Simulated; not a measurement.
# TeAs3: one candidate structure, part 2 of 3

Where does TeAs3 go from the start given, A15 type (Pm-3n, No. 223)?

DFT PBE, scalar-relativistic, plane waves, PAW. Earlier steps stand in the parts before.

## Step 4: Relaxing cell and atoms

The input, input.yaml:

```yaml
crystal:
  lattice:
    - [5.5901733362, 0.0, 0.0]
    - [0.0, 5.5901733362, 0.0]
    - [0.0, 0.0, 5.5901733362]
  atoms:
    - { symbol: Te, position: [0.0, 0.0, 0.0] }
    - { symbol: Te, position: [0.5, 0.5, 0.5] }
    - { symbol: As, position: [0.0, 0.5, 0.25] }
    - { symbol: As, position: [0.0, 0.5, 0.75] }
    - { symbol: As, position: [0.25, 0.0, 0.5] }
    - { symbol: As, position: [0.75, 0.0, 0.5] }
    - { symbol: As, position: [0.5, 0.75, 0.0] }
    - { symbol: As, position: [0.5, 0.25, 0.0] }
basis:
  ecutwfc: 420
kpoints:
  mp_grid: { grid: [8, 8, 8] }
hamiltonian:
  xc: pbe
scf:
  occupations: { method: gaussian, width: 0.1 }
output:
  forces: true
  stress: true
  eigenvalues: true
relax:
  adjacent_minimum: "off"
  f_tol: 0.01
  max_steps: 80
  cell: { stress_tol: 0.05 }
```

The run is started by

```console
dft run input.yaml --threads 1 --pin off --max-ram 2560MiB --backend cpu --events-out ev --progress --plain --runs-dir out
```

The log of the run:

```text
Warning: RAYON_NUM_THREADS=1 ignored (pool sized by the plan → 1); use --threads N
Engine: dft, aarch64-unknown-linux-gnu
Pseudopotentials: kind: paw
Pseudopotential: Te, paw, valence charge 16, recommended cutoff 420 eV (normal), Te.paw
Pseudopotential: As, paw, valence charge 15, recommended cutoff 420 eV (normal), As.paw
Functional definition: PBE
  parameter kappa = 0.804
  parameter beta = 0.06672455060314922
  exchange = pbe_x(kappa = kappa, mu = beta*pi^2/3)
  correlation = pbe_c(beta = beta)
Crystal: 8 atoms, lattice volume = 174.693 Å³
Basis set: ecut = 420 eV, 3407 PW (Γ), exchange–correlation on 80×80×80 points (8 copies of the dense FFT grid, shifted against one another)
Bands: 74, of which v1, the nominal top of the filled ones, is band 61 counted from 1 (60 counted from 0)
Symmetry: 48 space group operations
Space group: Pm-3n (ITA 223), of the structure as read, at distance tolerance 5.6e-5 Å
k-points: 35 of 512
Non-local potential: Te, projectors of the file, l = 0: 2, l = 1: 2, l = 2: 2, l = 3: 2
Non-local potential: As, projectors of the file, l = 0: 2, l = 1: 2, l = 2: 3, l = 3: 1
PAW form: soft (Blöchl's): semilocal exchange-correlation on the pseudo side does not see the compensation charge
PAW one-centre angular grid: Te, 590 points (default); XC on 64 Gauss nodes
PAW one-centre angular grid: As, 590 points (default); XC on 64 Gauss nodes
Initial density: superposition of atomic densities (neutral atoms: chi_scale 0, normalization atom), corrected by the library's trained network
Initial wavefunctions: pseudopotential atomic-orbital guess
Functional: x = pbe(κ = 0.804, μ = 0.2195149727645171), c = pbe(β = 0.06672455060314922)
SCF iter   1: F=—  HF=-43091.673713 eV  |F-HF|=—  |Δ(HF+E_count)|=         —  Δρ=1.69e-3  dr2=7.29e-3  ethr=1.77e-3  ⟨swp⟩=7.9  Hψ=10294  notcnv=0  defer=9
preconditioner: auto → Kerker (q_TF=auto, 2.570 Å⁻¹)  [metal: Δε(μ)=0.025 eV  Ē_g=8.678 eV  σ=0.100 eV  W_gap=0.14  n_scr=56 (ndim 8)  ℏωp=18.2 eV  f_vac=0.000  D(μ)=5.46/eV (n_scr^D=32)]
SCF iter   2: F=—  HF=-43091.671212 eV  |F-HF|=—  |Δ(HF+E_count)|=   2.50e-3  Δρ=9.71e-4  dr2=2.22e-3  ethr=5.98e-6  ⟨swp⟩=2.0  Hψ=5059  notcnv=0  defer=12
SCF iter   3: F=—  HF=-43091.671366 eV  |F-HF|=—  |Δ(HF+E_count)|=   1.54e-4  Δρ=3.20e-4  dr2=2.17e-4  ethr=1.82e-6  ⟨swp⟩=2.0  Hψ=4611  notcnv=0  defer=12
SCF iter   4: F=—  HF=-43091.671324 eV  |F-HF|=—  |Δ(HF+E_count)|=   4.18e-5  Δρ=1.42e-4  dr2=2.36e-5  ethr=1.78e-7  ⟨swp⟩=2.0  Hψ=4188  notcnv=0  defer=12
SCF iter   5: F=—  HF=-43091.671376 eV  |F-HF|=—  |Δ(HF+E_count)|=   5.18e-5  Δρ=5.27e-5  dr2=4.72e-6  ethr=1.94e-8  ⟨swp⟩=2.0  Hψ=4573  notcnv=0  defer=12
SCF iter   6: F=—  HF=-43091.671376 eV  |F-HF|=—  |Δ(HF+E_count)|=   2.19e-7  Δρ=2.74e-5  dr2=7.36e-7  ethr=3.87e-9  ⟨swp⟩=2.0  Hψ=4625  notcnv=0  defer=12
SCF iter   7: F=-43091.671375 eV  HF=-43091.671376 eV  |F-HF|=5.79e-8  |Δ(HF+E_count)|=   7.21e-7  Δρ=7.45e-6  dr2=6.38e-8  ethr=8.20e-11  ⟨swp⟩=7.9  Hψ=12231  notcnv=0
SCF 1 converged in 7 iterations: F = -43091.671375 eV  dr2 = 6.38e-8
relax step   1: F+E_penalty+E_count = -43091.67137545 eV  Δ(F+E_penalty+E_count) = +0.000e0 eV  max|allowed force component| = 4.545e-18 eV/Å  Δτ_max = 0.0000 Å  P = -0.215 GPa  Ω = 174.693 Å³  (7 SCF iters, dr2 threshold 1.00e-7 eV, accepted)
Crystal: 8 atoms, lattice volume = 173.714 Å³
Initial density: handed on by an earlier stage of this run
Initial wavefunctions: those handed on with the density
iter 1 solved again at ethr=6.06e-8 eV; its pass at ethr=3.10e-3 eV (dr2=7.39e-5 eV) is discarded
SCF iter   1: F=—  HF=-43091.671634 eV  |F-HF|=—  |Δ(HF+E_count)|=         —  Δρ=1.28e-4  dr2=7.16e-5  ethr=6.06e-8  ⟨swp⟩=2.8  Hψ=11319  notcnv=0
preconditioner: auto → Kerker (q_TF=auto, 2.572 Å⁻¹)  [metal: Δε(μ)=0.016 eV  Ē_g=8.708 eV  σ=0.100 eV  W_gap=0.09  n_scr=56 (ndim 8)  ℏωp=18.3 eV  f_vac=0.000  D(μ)=5.38/eV (n_scr^D=32)]
SCF iter   2: F=—  HF=-43091.671677 eV  |F-HF|=—  |Δ(HF+E_count)|=   4.29e-5  Δρ=6.90e-5  dr2=1.93e-5  ethr=5.87e-8  ⟨swp⟩=1.1  Hψ=2593  notcnv=0
SCF iter   3: F=—  HF=-43091.671673 eV  |F-HF|=—  |Δ(HF+E_count)|=   3.40e-6  Δρ=1.78e-5  dr2=7.97e-7  ethr=1.58e-8  ⟨swp⟩=2.2  Hψ=3215  notcnv=0
SCF iter   4: F=-43091.671673 eV  HF=-43091.671673 eV  |F-HF|=5.76e-9  |Δ(HF+E_count)|=   3.03e-7  Δρ=8.16e-6  dr2=7.21e-8  ethr=9.45e-11  ⟨swp⟩=6.9  Hψ=10808  notcnv=0
SCF 2 converged in 4 iterations: F = -43091.671673 eV  dr2 = 7.21e-8
relax step   2: F+E_penalty+E_count = -43091.67167297 eV  Δ(F+E_penalty+E_count) = -2.975e-4 eV  max|allowed force component| = 3.903e-18 eV/Å  Δτ_max = 0.0000 Å  P = +0.176 GPa  Ω = 173.714 Å³  energy of the carried Pulay correction = +1.730e-4 eV  (4 SCF iters, dr2 threshold 1.15e-7 eV, accepted)
Crystal: 8 atoms, lattice volume = 174.154 Å³
iter 1 solved again at ethr=1.20e-8 eV; its pass at ethr=3.10e-3 eV (dr2=1.46e-5 eV) is discarded
SCF iter   1: F=—  HF=-43091.671783 eV  |F-HF|=—  |Δ(HF+E_count)|=         —  Δρ=5.78e-5  dr2=1.44e-5  ethr=1.20e-8  ⟨swp⟩=2.8  Hψ=11169  notcnv=0
preconditioner: auto → Kerker (q_TF=auto, 2.571 Å⁻¹)  [metal: Δε(μ)=0.018 eV  Ē_g=8.693 eV  σ=0.100 eV  W_gap=0.10  n_scr=56 (ndim 8)  ℏωp=18.2 eV  f_vac=0.000  D(μ)=5.41/eV (n_scr^D=32)]
SCF iter   2: F=—  HF=-43091.671835 eV  |F-HF|=—  |Δ(HF+E_count)|=   5.27e-5  Δρ=3.02e-5  dr2=3.83e-6  ethr=1.18e-8  ⟨swp⟩=1.1  Hψ=2593  notcnv=0
SCF iter   3: F=—  HF=-43091.671835 eV  |F-HF|=—  |Δ(HF+E_count)|=   7.36e-7  Δρ=6.84e-6  dr2=1.39e-7  ethr=3.14e-9  ⟨swp⟩=2.1  Hψ=3112  notcnv=0
SCF iter   4: F=-43091.671835 eV  HF=-43091.671835 eV  |F-HF|=7.71e-10  |Δ(HF+E_count)|=   6.15e-8  Δρ=3.23e-6  dr2=9.89e-9  ethr=6.34e-11  ⟨swp⟩=5.6  Hψ=9484  notcnv=0
SCF 3 converged in 4 iterations: F = -43091.671835 eV  dr2 = 9.89e-9
relax step   3: F+E_penalty+E_count = -43091.67183466 eV  Δ(F+E_penalty+E_count) = -1.617e-4 eV  max|allowed force component| = 4.987e-18 eV/Å  Δτ_max = 0.0000 Å  P = -0.001 GPa  Ω = 174.154 Å³  energy of the carried Pulay correction = +9.522e-5 eV  (4 SCF iters, dr2 threshold 7.74e-8 eV, accepted)
Initial wavefunctions: pseudopotential atomic-orbital guess (no wavefunctions were taken with the density)
iter 1 solved again at ethr=5.34e-8 eV; its pass at ethr=3.10e-3 eV (dr2=6.52e-5 eV) is discarded
SCF iter   1: F=—  HF=-43091.671699 eV  |F-HF|=—  |Δ(HF+E_count)|=         —  Δρ=4.30e-6  dr2=1.30e-8  ethr=5.34e-8  ⟨swp⟩=3.2  Hψ=16439  notcnv=0
SCF iter   2: F=—  HF=-43091.671753 eV  |F-HF|=—  |Δ(HF+E_count)|=   5.41e-5  Δρ=2.71e-6  dr2=7.11e-9  ethr=1.07e-11  ⟨swp⟩=3.0  Hψ=5054  notcnv=0
SCF iter   3: F=—  HF=-43091.671753 eV  |F-HF|=—  |Δ(HF+E_count)|=   1.13e-9  Δρ=9.72e-7  dr2=1.18e-9  ethr=5.83e-12  ⟨swp⟩=2.3  Hψ=3096  notcnv=0
SCF iter   4: F=-43091.671753 eV  HF=-43091.671753 eV  |F-HF|=0.00e0  |Δ(HF+E_count)|=  1.09e-10  Δρ=1.66e-7  dr2=5.66e-11  ethr=1.00e-12  ⟨swp⟩=4.9  Hψ=11158  notcnv=0
SCF 4 converged in 4 iterations: F = -43091.671753 eV  dr2 = 5.66e-11
relax step   4: F+E_penalty+E_count = -43091.67175333 eV  Δ(F+E_penalty+E_count) = +8.132e-5 eV  max|allowed force component| = 4.698e-18 eV/Å  Δτ_max = 0.0000 Å  P = -0.001 GPa  Ω = 174.154 Å³  stress off target by 1.16e-3 GPa  SCF on the basis re-selected at this cell (its energy is not comparable with the rows above)  (4 SCF iters)
basis re-selected at this cell: Δ(F+E_penalty+E_count) = +8.132e-5 eV, ΔP = -0.000 GPa vs the last step (what re-selecting the basis moved, of the pressure what is left beyond the Pulay correction that the steps carried, after the strain that the cell walked since its last selection, with what the two solves' SCF thresholds leave and, on support functions, any second-order correction that the steps lacked; it is no measure of the basis error at this ecutwfc). This SCF's stress stands 1.16e-3 GPa from its target on what of the cell is left free (relax.cell.stress_tol is 5.00e-2 GPa) and its largest allowed force component is 4.70e-18 eV/Å (relax.f_tol is 1.00e-2 eV/Å): within both
SCF converged after 4 iterations
Free energy (F): -43091.671753 eV
Harris-Foulkes:  -43091.671753 eV  (|F-HF|=0.00e0)
Internal energy: -43091.644718 eV  (E = F + TS)
E sigma→0 (E₀):  -43091.658236 eV
Entropy (-TS):   -0.027035 eV (-3.379 meV/atom)
Fermi energy:    11.892417 eV
--- Per-component energies (eV) ---
  E_band       = -1729.387089
  E_kinetic    = 970.058132
  E_local      = -11050.932976  (includes V_loc(G=0)·N_el)
  E_nonlocal   = -4648.417293
  E_hartree    = 6517.806721
  E_xc         = -722.509394
  E_vxc        = -681.496984  (∫ρ·V_xc dr)
  E_paw        = -20327.320887  (= ΣΔE_a)
  E_vpaw       = 645.788207  (= ΣTr[D̂ρ^β])
  E_aug_tail   = -0.000344  (compensation charges beyond the density's cutoff)
  E_ewald      = -13830.328678
  E_smearing   = -0.027035  (= −TS)
  E_closure    = -0.000000  (closes the sum)
  Σ components = -43091.671753   (vs F -43091.671753, Δ=0.00e0)
--- Forces (eV/Å), atoms counted from 1 ---
  atom   1  Te    -0.00000000    -0.00000000    -0.00000000
  atom   2  Te     0.00000000     0.00000000    -0.00000000
  atom   3  As     0.00000000     0.00000000     0.00000000
  atom   4  As    -0.00000000    -0.00000000    -0.00000000
  atom   5  As    -0.00000000     0.00000000     0.00000000
  atom   6  As    -0.00000000    -0.00000000    -0.00000000
  atom   7  As     0.00000000     0.00000000    -0.00000000
  atom   8  As    -0.00000000    -0.00000000     0.00000000
  max |Σ_I F_I| component: 1.88e-18 eV/Å
--- Stress (GPa, compression-positive) ---
       -0.001156      -0.000000      -0.000000
       -0.000000      -0.001156       0.000000
       -0.000000       0.000000      -0.001156
  P = ⅓ Tr σ = -0.0012 GPa (-0.012 kbar)
--- Band table (eV; the first three rows and the last of 35) ---
  k-point 0: bands = ["-25.9194", "-25.9194", "-25.9193", "-25.9193", "-25.9172", "-25.9172", "-25.9172", "-25.9168", "-25.9168", "-25.9168", "-24.3169", "-24.3153", "-24.3153", "-24.2944", "-24.2944", "-24.2944", "-24.2893", "-24.2893", "-24.2893", "-24.2888", "-24.2863", "-24.2863", "-24.2854", "-24.2850", "-24.2850", "-24.2850", "-24.2829", "-24.2829", "-24.2829", "-24.2794", "-24.2794", "-24.2699", "-24.2699", "-24.2699", "-24.2697", "-24.2697", "-24.2697", "-24.2470", "-24.2470", "-24.2470", "-2.8560", "-0.0048", "0.5925", "0.5925", "2.3460", "2.3460", "2.3460", "2.6775", "6.5391", "6.5391", "6.5391", "7.0459", "7.0459", "7.9814", "7.9814", "7.9814", "9.4317", "9.9753", "9.9753", "9.9753", "12.4504", "12.4504", "12.4504", "12.7648", "12.7648", "12.7648", "14.7185", "14.7185", "14.7185", "17.5570", "17.5570", "17.5570", "17.8356", "19.9962"]
  k-point 1: bands = ["-25.9194", "-25.9194", "-25.9193", "-25.9193", "-25.9172", "-25.9172", "-25.9172", "-25.9168", "-25.9168", "-25.9168", "-24.3165", "-24.3153", "-24.3131", "-24.2943", "-24.2940", "-24.2940", "-24.2898", "-24.2890", "-24.2890", "-24.2886", "-24.2863", "-24.2861", "-24.2852", "-24.2851", "-24.2851", "-24.2850", "-24.2829", "-24.2827", "-24.2827", "-24.2796", "-24.2795", "-24.2706", "-24.2706", "-24.2698", "-24.2698", "-24.2698", "-24.2697", "-24.2496", "-24.2470", "-24.2470", "-2.7874", "-0.1271", "0.4762", "0.6465", "2.3748", "2.3748", "2.4341", "2.5554", "6.4128", "6.4754", "6.4754", "6.8531", "7.5247", "7.7965", "7.7965", "8.4971", "9.3511", "10.0371", "10.3367", "10.3367", "11.8310", "11.8310", "12.2853", "12.9866", "13.4962", "13.4962", "13.9827", "14.7452", "14.7452", "16.8954", "17.5062", "17.5062", "18.1166", "19.6595"]
  k-point 2: bands = ["-25.9194", "-25.9193", "-25.9193", "-25.9193", "-25.9171", "-25.9171", "-25.9171", "-25.9169", "-25.9169", "-25.9169", "-24.3163", "-24.3155", "-24.3057", "-24.2939", "-24.2931", "-24.2931", "-24.2907", "-24.2881", "-24.2881", "-24.2880", "-24.2862", "-24.2859", "-24.2852", "-24.2848", "-24.2848", "-24.2848", "-24.2830", "-24.2825", "-24.2825", "-24.2799", "-24.2797", "-24.2728", "-24.2728", "-24.2699", "-24.2699", "-24.2697", "-24.2696", "-24.2571", "-24.2469", "-24.2469", "-2.5828", "-0.6133", "0.5204", "0.7979", "2.2454", "2.3931", "2.4484", "2.4484", "6.2639", "6.2639", "6.7360", "6.7871", "7.5988", "7.5988", "7.8605", "9.5174", "9.6485", "10.2205", "10.6614", "10.6614", "11.7138", "11.7138", "11.8803", "12.4632", "13.3238", "14.2823", "14.2823", "14.8185", "14.8185", "15.4764", "17.3703", "17.3703", "18.5723", "18.8585"]
  k-point 34: bands = ["-25.9193", "-25.9193", "-25.9193", "-25.9193", "-25.9171", "-25.9171", "-25.9171", "-25.9171", "-25.9171", "-25.9171", "-24.2875", "-24.2875", "-24.2875", "-24.2875", "-24.2875", "-24.2875", "-24.2837", "-24.2837", "-24.2837", "-24.2837", "-24.2837", "-24.2837", "-24.2815", "-24.2815", "-24.2815", "-24.2815", "-24.2802", "-24.2802", "-24.2802", "-24.2802", "-24.2802", "-24.2802", "-24.2790", "-24.2790", "-24.2790", "-24.2790", "-24.2790", "-24.2790", "-24.2789", "-24.2789", "-0.2878", "-0.2878", "0.5508", "0.5508", "0.5508", "0.5508", "0.5508", "0.5508", "9.0193", "9.0193", "9.0193", "9.0193", "9.0193", "9.0193", "10.1506", "10.1506", "11.7159", "11.7159", "11.7159", "11.7159", "11.7159", "11.7159", "11.7198", "11.7198", "11.7198", "11.7198", "12.2553", "12.2553", "12.2553", "12.2553", "12.2553", "12.2553", "20.6004", "20.6004"]
--- Relaxed structure (3 steps of the walk, 3 accepted, 1 SCFs on fresh bases) ---
  F+E_penalty+E_count = -43091.67175333 eV   max|allowed force component| = 4.698e-18 eV/Å   (the final SCF, on the basis selected at the relaxed cell)
  cell:  # Å, volume = 174.1539 Å³
    - [5.584415613417956, -4.172848212839011e-34, -1.925929944387236e-34]
    - [-4.172848212839011e-34, 5.584415613417956, 1.6049416203226965e-35]
    - [-6.419766481290786e-35, 0.0, 5.584415613417956]
  atoms:
    - { symbol: Te, position: [-1.7319955131936012e-36, -5.5709835446631914e-36, 8.971890962718776e-37] }
    - { symbol: Te, position: [0.49999999999999994, 0.49999999999999994, 0.49999999999999994] }
    - { symbol: As, position: [-6.722609861205916e-36, 0.49999999999999994, 0.24999999999999997] }
    - { symbol: As, position: [-1.102911752331092e-35, 0.49999999999999994, 0.7499999999999999] }
    - { symbol: As, position: [0.24999999999999997, 3.9616506032255106e-36, 0.49999999999999994] }
    - { symbol: As, position: [0.7499999999999999, -2.2281130462726904e-35, 0.49999999999999994] }
    - { symbol: As, position: [0.49999999999999994, 0.7499999999999999, 8.971890962718796e-37] }
    - { symbol: As, position: [0.49999999999999994, 0.24999999999999997, -5.383134577631272e-37] }
```

Wall time 1.9 min (1 thread of Arm Neoverse V1, shared host); peak memory 0.62 GiB.

The steps of the relaxation:

| step | E - E(step 1) (eV/cell) | largest force component (eV/Å) | pressure (GPa) | volume (Å³) |
| --- | --- | --- | --- | --- |
| 1 | 0.0000 | 0.0000 | -0.21 | 174.69 |
| 2 | -0.0003 | 0.0000 | 0.18 | 173.71 |
| 3 | -0.0005 | 0.0000 | 0.00 | 174.15 |
| 4 | -0.0004 | 0.0000 | 0.00 | 174.15 |

Step 1 is the start. Step 4 repeats the geometry before it on a plane-wave basis chosen anew for that cell, so its energy need not be comparable with the rows above.

|  | before | after | change |
| --- | --- | --- | --- |
| a (Å) | 5.590 | 5.584 | -0.1 % |
| b (Å) | 5.590 | 5.584 | -0.1 % |
| c (Å) | 5.590 | 5.584 | -0.1 % |
| volume (Å³/atom) | 21.84 | 21.77 | -0.3 % |
| shortest distance (Å) | 2.795 | 2.792 | -0.1 % |
| space group (0.01 Å) | Pm-3n | Pm-3n | same |

The run keeps the 48 symmetry operations of the start, so it could not have lowered the symmetry.

## Step 5: Variant: xc rpbe, ecutwfc left out

The input, input.yaml:

```yaml
crystal:
  lattice:
    - [5.5844156134, 0.0, 0.0]
    - [0.0, 5.5844156134, 0.0]
    - [0.0, 0.0, 5.5844156134]
  atoms:
    - { symbol: Te, position: [0.0, 0.0, 0.0] }
    - { symbol: Te, position: [0.5, 0.5, 0.5] }
    - { symbol: As, position: [0.0, 0.5, 0.25] }
    - { symbol: As, position: [0.0, 0.5, 0.75] }
    - { symbol: As, position: [0.25, 0.0, 0.5] }
    - { symbol: As, position: [0.75, 0.0, 0.5] }
    - { symbol: As, position: [0.5, 0.75, 0.0] }
    - { symbol: As, position: [0.5, 0.25, 0.0] }
kpoints:
  mp_grid: { grid: [8, 8, 8] }
hamiltonian:
  xc: rpbe
scf:
  occupations: { method: gaussian, width: 0.1 }
output:
  forces: true
  eigenvalues: true
  stress: true
```

The run is started by

```console
dft run input.yaml --threads 1 --pin off --max-ram 2560MiB --backend cpu --events-out ev --progress --plain --runs-dir out
```

The log of the run (excerpt; [...] marks lines left out):

```text
Warning: RAYON_NUM_THREADS=1 ignored (pool sized by the plan → 1); use --threads N
[...]
[... 3 set-up lines as earlier in the session ...]
Functional definition: RPBE
[...]
Crystal: 8 atoms, lattice volume = 174.154 Å³
[...]
  atom   5  As     0.00000000     0.00000000     0.00000000
  atom   6  As    -0.00000000    -0.00000000     0.00000000
  atom   7  As    -0.00000000     0.00000000     0.00000000
  atom   8  As     0.00000000    -0.00000000     0.00000000
[...]
--- Stress (GPa, compression-positive) ---
        1.468672      -0.000000       0.000000
        0.000000       1.468672       0.000000
        0.000000       0.000000       1.468672
  P = ⅓ Tr σ = 1.4687 GPa (14.687 kbar)
--- Band table (eV; the first three rows and the last of 35) ---
[...]
```

It took 29 s on 1 thread of Arm Neoverse V1, shared host; peak memory 0.6 GiB.

```
    run     ending   energy change  pressure (GPa)  gap (eV)  force (eV/Å)  cycles     time
 step 4  converged               -             0.0      0.00          0.00       -  1.9 min
variant  converged  not comparable             1.5      0.00          0.00       7     29 s
```

A change of functional puts the total energy on another scale; the pressure goes from 0.0 to 1.5 GPa. At this fixed cell a higher pressure means that this functional prefers a larger volume than the reference.

## Step 6: Stability test: the unmoved cell on a coarse mesh

The input, input.yaml:

```yaml
crystal:
  lattice:
    - [5.5844156134, 0.0, 0.0]
    - [0.0, 5.5844156134, 0.0]
    - [0.0, 0.0, 5.5844156134]
  atoms:
    - { symbol: Te, position: [0.0, 0.0, 0.0] }
    - { symbol: Te, position: [0.5, 0.5, 0.5] }
    - { symbol: As, position: [0.0, 0.5, 0.25] }
    - { symbol: As, position: [0.0, 0.5, 0.75] }
    - { symbol: As, position: [0.25, 0.0, 0.5] }
    - { symbol: As, position: [0.75, 0.0, 0.5] }
    - { symbol: As, position: [0.5, 0.75, 0.0] }
    - { symbol: As, position: [0.5, 0.25, 1.0] }
basis:
  ecutwfc: 420
kpoints:
  mp_grid: { grid: [4, 4, 4] }
hamiltonian:
  xc: pbe
scf:
  occupations: { method: gaussian, width: 0.1 }
output:
  forces: true
  stress: true
  eigenvalues: true
```

The run is started by

```console
dft run input.yaml --threads 1 --pin off --max-ram 2560MiB --backend cpu --events-out ev --progress --plain --runs-dir out
```

The log of the run (excerpt; [...] marks lines left out):

```text
Warning: RAYON_NUM_THREADS=1 ignored (pool sized by the plan → 1); use --threads N
[...]
[... 4 set-up lines as earlier in the session ...]
[...]
Crystal: 8 atoms, lattice volume = 174.154 Å³
[...]
  atom   5  As     0.00000000     0.00000000     0.00000000
  atom   6  As    -0.00000000    -0.00000000     0.00000000
  atom   7  As    -0.00000000     0.00000000    -0.00000000
  atom   8  As     0.00000000     0.00000000     0.00000000
[...]
--- Stress (GPa, compression-positive) ---
       -0.166695       0.000000      -0.000000
       -0.000000      -0.166695      -0.000000
        0.000000       0.000000      -0.166695
  P = ⅓ Tr σ = -0.1667 GPa (-1.667 kbar)
--- Band table (eV; the first three rows and the last of 10) ---
[...]
```

Wall time 10 s (1 thread of Arm Neoverse V1, shared host); peak memory 0.44 GiB.

(Part 2 of 3 ends here.)
